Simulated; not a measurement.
# MgO: what SCF settings change

Aim: run MgO with the default SCF settings, then change one group of settings at a time and see what moves: the number of iterations, the state or the numbers. The cell (2 atoms) is MgO in its experimental structure (space group Fm-3m). Source: COD entry 9006458.

The COD cell was measured well above room temperature, so it is larger than a cold one.

Computed with an electronic-structure code (DFT r2SCAN, PAW, plane waves, scalar-relativistic, unless a step's input says otherwise).

### Step 1. Starting point

Symmetry: Fm-3m, No. 225, cubic system. The conventional cell has a = 4.232 Å, b = 4.232 Å, c = 4.232 Å, α = 90.00°, β = 90.00°, γ = 90.00°. Around Mg (site symmetry m-3m) lie 6 O at 2.12 Å. Around O (site symmetry m-3m) lie 6 Mg at 2.12 Å.

As a file:

```cif
data_structure
_symmetry_space_group_name_H-M 'P 1'
_symmetry_Int_Tables_number 1
_cell_length_a 2.9923
_cell_length_b 2.9923
_cell_length_c 2.9923
_cell_angle_alpha 60.000
_cell_angle_beta 60.000
_cell_angle_gamma 60.000
_cell_volume 18.95
loop_
_atom_site_label
_atom_site_type_symbol
_atom_site_fract_x
_atom_site_fract_y
_atom_site_fract_z
_atom_site_occupancy
Mg1 Mg 0.00000 0.00000 0.00000 1
O1 O 0.50000 0.50000 0.50000 1
```

Atoms are counted from 1 in the order of input.yaml (O2 and so on).

Changes shown after the default run: Anderson, β 0.2, history 4, no preconditioner; Broyden, β 0.5, history 4, no preconditioner; Broyden, β 0.3, preconditioner Kerker scaled by the density of states; Gaussian smearing, width 0.15 eV; iteration limit 8; k-point mesh 4x4x4; Gaussian smearing, width 0.3 eV; Broyden, β 1.0, history 3, no preconditioner.

The search for lower states is off throughout, and inputs that name a mixer don't switch to direct minimisation unless they say so. Spin polarisation is off.

### Step 2. Default SCF settings

Input file input.yaml:

```yaml
crystal:
  lattice:
    - [0.0, 2.1159, 2.1159]
    - [2.1159, 0.0, 2.1159]
    - [2.1159, 2.1159, 0.0]
  atoms:
    - { symbol: Mg, position: [0.0, 0.0, 0.0] }
    - { symbol: O, position: [0.5, 0.5, 0.5] }
hamiltonian:
  xc: r2scan
  pseudopotentials: { kind: paw }
basis:
  ecutwfc: 500
kpoints:
  mp_grid: { grid: [8, 8, 8] }
scf:
  occupations: { method: fermi_dirac, width: 0.02 }
  lower_state_search: "off"
output:
  forces: true
  stress: true
  write_density: true
  write_potential: true
  elf: true
  volumetric_format: npy
```

Launch:

```
dft run input.yaml --threads 2 --pin off --max-ram 5120MiB --backend cpu --events-out ev --progress --plain --runs-dir out
```

The runs that follow: Anderson, β 0.2, history 4, no preconditioner; Broyden, β 0.5, history 4, no preconditioner; Broyden, β 0.3, preconditioner Kerker scaled by the density of states; Gaussian smearing, width 0.15 eV; Iteration limit 8; K-point mesh 4x4x4; Gaussian smearing, width 0.3 eV; Broyden, β 1.0, history 3, no preconditioner.

Q: What does this run give, and which of the planned changes alter effort or result? Wanted: largest shift of the free energy by occupations, cutoff, mesh or field.

**Answer**, as computed:

| quantity | value |
| --- | --- |
| default run | 6 iterations, with a gap of 5.49 eV on the k-mesh |
| fewest iterations to that state among the runs shown | 6 (default SCF settings) |
| most iterations to it | 8 (Anderson, β 0.2, history 4, no preconditioner) |
| runs that end in another state, among changes of path alone | 0 |
| largest shift of the free energy by occupations, cutoff, mesh or field | +5.2 meV/atom (k-point mesh 4x4x4) |

**Reading.** The default and the runs that change only the path, 6 in all, end in one state, in 6 to 8 iterations. Occupations, cutoff, mesh and fields change the problem that is solved, not just the path; the largest shift here is that of “k-point mesh 4x4x4”. Other settings tried on this cell gave no result: 0 bands beyond the filled ones (input refused); negative β (input refused). Counts include iterations that the program adds to test a close, so a difference of one or two ranks nothing. The starting density is a sum of atomic densities corrected by a trained network, so it is already close to self-consistency.

These are semilocal Kohn-Sham gaps, which aren't the measured quantity. Such gaps usually fall short of the measured ones.

Time and hardware: 9 of the runs behind this (inputs of 2 atoms) took 1.6 to 2.4 s of wall time each (median 2 s), on 2 threads of Intel Xeon at 2.5 GHz (Skylake/Cascade Lake). The hosts were shared, so the times are rough. The program was a development build.
